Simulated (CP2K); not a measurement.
**UB3LYP/6-31G(d) (spherical functions) run of GeH3 (SMILES [GeH3])**

Aim: the energy change on altering one bond length of GeH3 at UB3LYP/6-31G* (spherical functions), from 2 runs. 

Program for the calculation: CP2K 2026.2.

5 further runs of the same task are left out: 5 set aside as unsound or not needed.

## 1. Starting point

GeH3: 4 atoms, total charge 0, spin state doublet. SMILES: `[GeH3]`. The shape is that of a PBE0-D4/def2-TZVP optimisation.

Bond lengths: Ge1–H2 1.539 Å, Ge1–H3 1.539 Å, Ge1–H4 1.539 Å. Angles: H2–Ge1–H3 111.1°, H2–Ge1–H4 111.1°, H3–Ge1–H4 111.1°.

## 2. A single-point energy at UB3LYP/6-31G(d) (spherical functions)

File gas.inp:

```
&force_eval
    method Quickstep
    &dft
        basis_set_file_name ./6_31gs.basis
        potential_file_name POTENTIAL
        multiplicity 2
        unrestricted_kohn_sham T
        &qs
            method GAPW
            eps_default 1.0E-10
        &end qs
        &mgrid
            cutoff 280
            rel_cutoff 50
            ngrids 4
        &end mgrid
        &poisson
            periodic NONE
            poisson_solver MULTIPOLE
        &end poisson
        &scf
            scf_guess ATOMIC
            eps_scf 1.0E-06
            max_scf 30
            &ot
                minimizer DIIS
                preconditioner FULL_ALL
            &end ot
            &outer_scf
                eps_scf 1.0E-06
                max_scf 5
            &end outer_scf
        &end scf
        &xc
            &xc_functional
                &hyb_gga_xc_b3lyp
                &end hyb_gga_xc_b3lyp
            &end xc_functional
            &hf
                fraction 0.2
                &screening
                    eps_schwarz 1.0E-10
                &end screening
                &memory
                    max_memory 1050
                &end memory
            &end hf
        &end xc
        &print
            &moments
                periodic F
                reference COM
                max_moment 1
            &end moments
            &mo_cubes
                nlumo 5
                nhomo -1
                write_cube F
            &end mo_cubes
            &lowdin ON
            &end lowdin
            &hirshfeld OFF
            &end hirshfeld
        &end print
    &end dft
    &subsys
        &cell
            abc 8.9 9.4 8.8
            periodic NONE
        &end cell
        &coord
            UNIT bohr
            Ge     0.4055352    -0.2379165    -0.4712977
            H      1.9936611     0.2071140     1.9243081
            H     -1.6682502    -2.2221289    -0.0001890
            H     -0.7309461     2.2529315    -1.4528214
        &end coord
        &topology
            &center_coordinates
            &end center_coordinates
        &end topology
        &kind Ge
            basis_set 6-31Gs
            potential ALL
            lebedev_grid 194
            radial_grid 100
        &end kind
        &kind H
            basis_set 6-31Gs
            potential ALL
            lebedev_grid 194
            radial_grid 100
        &end kind
    &end subsys
&end force_eval

&global
    project_name gas
    run_type ENERGY
    print_level MEDIUM
&end global
```

Launch:

```
$ OMP_NUM_THREADS=1 cp2k.psmp -i gas.inp > gas.out 2>&1
```

What it wrote:

```text
CP2K| version string:                                       CP2K version 2026.2
[...]
 GLOBAL| Method name                                                        CP2K
[...]
 GLOBAL| Run type                                                         ENERGY
[...]
 DFT| Spin unrestricted (spin-polarized) Kohn-Sham calculation               UKS
 DFT| Multiplicity                                                             2
[...]
 DFT| Charge                                                                   0
[...]
 FUNCTIONAL| HYB_GGA_XC_B3LYP:
[...]
 QS| Method:                                                                GAPW
[...]
 QS| Density cutoff [a.u.]:                                                140.0
[...]
 QS| Relative density cutoff [a.u.]:                                        25.0
[...]
                             - Atoms:                                          4
[...]
                             - Spherical basis functions:                     38
[...]
 Number of electrons:                                                         18
[...]
     1 OT DIIS     0.15E+00    3.3     0.42654848     -2029.5723176896 -2.03E+03
[...]
    14 OT DIIS     0.15E+00    1.6     0.00000051     -2078.5078885808 -4.67E-09
  *** SCF run converged in    14 steps ***
[...]
  Overlap energy of the core charge distribution:               0.00001452079724
  Self energy of the core charge distribution:               -539.16673072188826
  Core Hamiltonian energy:                                  -1702.25064351859100
  Hartree energy:                                             124.45139195845987
  Exchange-correlation energy:                                -12.11859863266237
  Hartree-Fock Exchange energy:                               -15.67404323500007
[...]
                     Mulliken Population Analysis
 #  Atom  Element  Kind  Atomic population (alpha,beta) Net charge  Spin moment
       1     Ge       1        16.540567    15.609476    -0.150043     0.931091
       2     H        2         0.486217     0.463536     0.050246     0.022681
       3     H        2         0.486482     0.463849     0.049669     0.022632
       4     H        2         0.486734     0.463138     0.050128     0.023595
 # Total charge and spin       18.000000    17.000000    -0.000000     1.000000
[...]
  Dipole moment [Debye]
    X= -0.5713711E-01 Y=  0.3551064E-01 Z=  0.7844248E-01  Total=      0.1033387
[...]
 WARNING : did not converge in ot_eigensolver
 number of iterations          299  exceeded maximum
 current gradient / target gradient   5.5044819150859120E-005  /    1.0000000000000001E-005
[...]
 HOMO - LUMO gap [eV] :    6.273588
 ENERGY| Total FORCE_EVAL ( QS ) energy [hartree]          -2078.507888580799772
[...]
```

Wall time 74 s (1 thread of Arm Neoverse V2, shared host); peak memory 0.54 GiB.

## 3. The distorted shape at the same level

File molecule.xyz:

```xyz
4

Ge     0.304821    -0.323639    -0.171480
H      1.145221    -0.088139     1.096220
H     -0.792579    -1.373639     0.077820
H     -0.386800     1.192200    -0.768800
```

File calc.inp:

```
&GLOBAL
 PROJECT_NAME calc
 RUN_TYPE ENERGY
 PRINT_LEVEL MEDIUM
&END GLOBAL

&FORCE_EVAL
 METHOD QUICKSTEP
 &DFT
  BASIS_SET_FILE_NAME ./6_31gs.basis
  POTENTIAL_FILE_NAME POTENTIAL
  MULTIPLICITY 2
  SPIN_POLARIZED T
  &QS
   METHOD GAPW
   EPS_DEFAULT 1.0E-10
  &END QS
  &MGRID
   CUTOFF 280
   REL_CUTOFF 50
   NGRIDS 4
  &END MGRID
  &POISSON
   PERIODIC NONE
   POISSON_SOLVER MULTIPOLE
  &END POISSON
  &SCF
   SCF_GUESS ATOMIC
   EPS_SCF 1.0E-07
   MAX_SCF 100
   ADDED_MOS 10
   &DIAGONALIZATION
    ALGORITHM STANDARD
   &END DIAGONALIZATION
   &MIXING
    METHOD DIRECT_P_MIXING
    ALPHA 0.4
   &END MIXING
  &END SCF
  &XC
   &XC_FUNCTIONAL
    &HYB_GGA_XC_B3LYP
    &END HYB_GGA_XC_B3LYP
   &END XC_FUNCTIONAL
   &HF
    FRACTION 0.2
    &SCREENING
     EPS_SCHWARZ 1.0E-10
    &END SCREENING
    &MEMORY
     MAX_MEMORY 1050
    &END MEMORY
   &END HF
  &END XC
  &PRINT
   &MOMENTS
    PERIODIC F
    REFERENCE COM
    MAX_MOMENT 1
   &END MOMENTS
   &MO ON
    ENERGIES T
    OCCUPATION_NUMBERS T
    NDIGITS 6
    &EACH
     QS_SCF 0
    &END EACH
    ADD_LAST NUMERIC
   &END MO
   &LOWDIN ON
   &END LOWDIN
   &HIRSHFELD OFF
   &END HIRSHFELD
   &MO_MOLDEN ON
    NDIGITS 8
   &END MO_MOLDEN
  &END PRINT
 &END DFT
 &SUBSYS
  &CELL
   ABC 8.9 9.6 8.9
   PERIODIC NONE
  &END CELL
  &TOPOLOGY
   COORD_FILE_NAME molecule.xyz
   COORD_FILE_FORMAT XYZ
   &CENTER_COORDINATES
   &END CENTER_COORDINATES
  &END TOPOLOGY
  &KIND Ge
   BASIS_SET 6-31Gs
   POTENTIAL ALL
   LEBEDEV_GRID 194
   RADIAL_GRID 100
  &END KIND
  &KIND H
   BASIS_SET 6-31Gs
   POTENTIAL ALL
   LEBEDEV_GRID 194
   RADIAL_GRID 100
  &END KIND
 &END SUBSYS
&END FORCE_EVAL
```

Launch:

```
$ OMP_NUM_THREADS=1 cp2k.psmp -i calc.inp > calc.out 2>&1
```

What it wrote:

```text
CP2K| version string:                                       CP2K version 2026.2
[...]
 GLOBAL| Method name                                                        CP2K
[...]
 GLOBAL| Run type                                                         ENERGY
[...]
 DFT| Spin unrestricted (spin-polarized) Kohn-Sham calculation               UKS
 DFT| Multiplicity                                                             2
[...]
 DFT| Charge                                                                   0
[...]
 FUNCTIONAL| HYB_GGA_XC_B3LYP:
[...]
 QS| Method:                                                                GAPW
[...]
 QS| Density cutoff [a.u.]:                                                140.0
[...]
 QS| Relative density cutoff [a.u.]:                                        25.0
[...]
                             - Atoms:                                          4
[...]
                             - Spherical basis functions:                     38
[...]
 Number of electrons:                                                         18
[...]
     1 P_Mix/Diag. 0.40E+00    3.3     0.28330864     -2078.4838736469 -2.08E+03
[...]
    16 DIIS/Diag.  0.93E-07    1.6     0.00000006     -2078.4977482735  1.82E-12
  *** SCF run converged in    16 steps ***
[...]
  Overlap energy of the core charge distribution:               0.00000974044719
  Self energy of the core charge distribution:               -539.16673072188826
  Core Hamiltonian energy:                                  -1702.32576631285337
  Hartree energy:                                             124.51793909877669
  Exchange-correlation energy:                                -12.08973813961729
  Hartree-Fock Exchange energy:                               -15.66496616512379
[...]
  Ideal and single determinant S**2 :                    0.750000       0.750916
[...]
                     Mulliken Population Analysis
 #  Atom  Element  Kind  Atomic population (alpha,beta) Net charge  Spin moment
       1     Ge       1        16.492076    15.599158    -0.091234     0.892917
       2     H        2         0.489422     0.458918     0.051660     0.030505
       3     H        2         0.489649     0.459236     0.051114     0.030413
       4     H        2         0.528853     0.482687    -0.011540     0.046165
 # Total charge and spin       18.000000    17.000000    -0.000000     1.000000
[...]
  Dipole moment [Debye]
    X=  0.8092694E-01 Y= -0.3099422E+00 Z=  0.2472682E+00  Total=      0.4046664
 ENERGY| Total FORCE_EVAL ( QS ) energy [hartree]          -2078.497748273544858
[...]
```

Run time: 29 s. Hardware: 1 thread of Arm Neoverse V2, shared host; peak memory 0.55 GiB.

## 4. Results

Level: UB3LYP/6-31G* (spherical functions).

```
                                                          quantity           value
                                         first shape: total energy  -2078.50789 Eh
                                        first shape: dipole moment          0.10 D
                   first shape: HOMO energy (highest over α and β)        -5.92 eV
                    first shape: LUMO energy (lowest over α and β)        -3.11 eV
                                                 first shape: ⟨S²⟩           0.751
                                     distorted shape: total energy  -2078.49775 Eh
                                    distorted shape: dipole moment          0.40 D
               distorted shape: HOMO energy (highest over α and β)        -6.00 eV
                distorted shape: LUMO energy (lowest over α and β)        -3.22 eV
                                             distorted shape: ⟨S²⟩           0.751
energy change with the Ge1–H4 bond stretched from 1.539 to 1.770 Å        0.276 eV
```

With the Ge1–H4 bond stretched from 1.539 to 1.770 Å the energy rises by 0.28 eV (26.6 kJ/mol). The first shape isn't relaxed at this level, so the change isn't measured from a minimum.
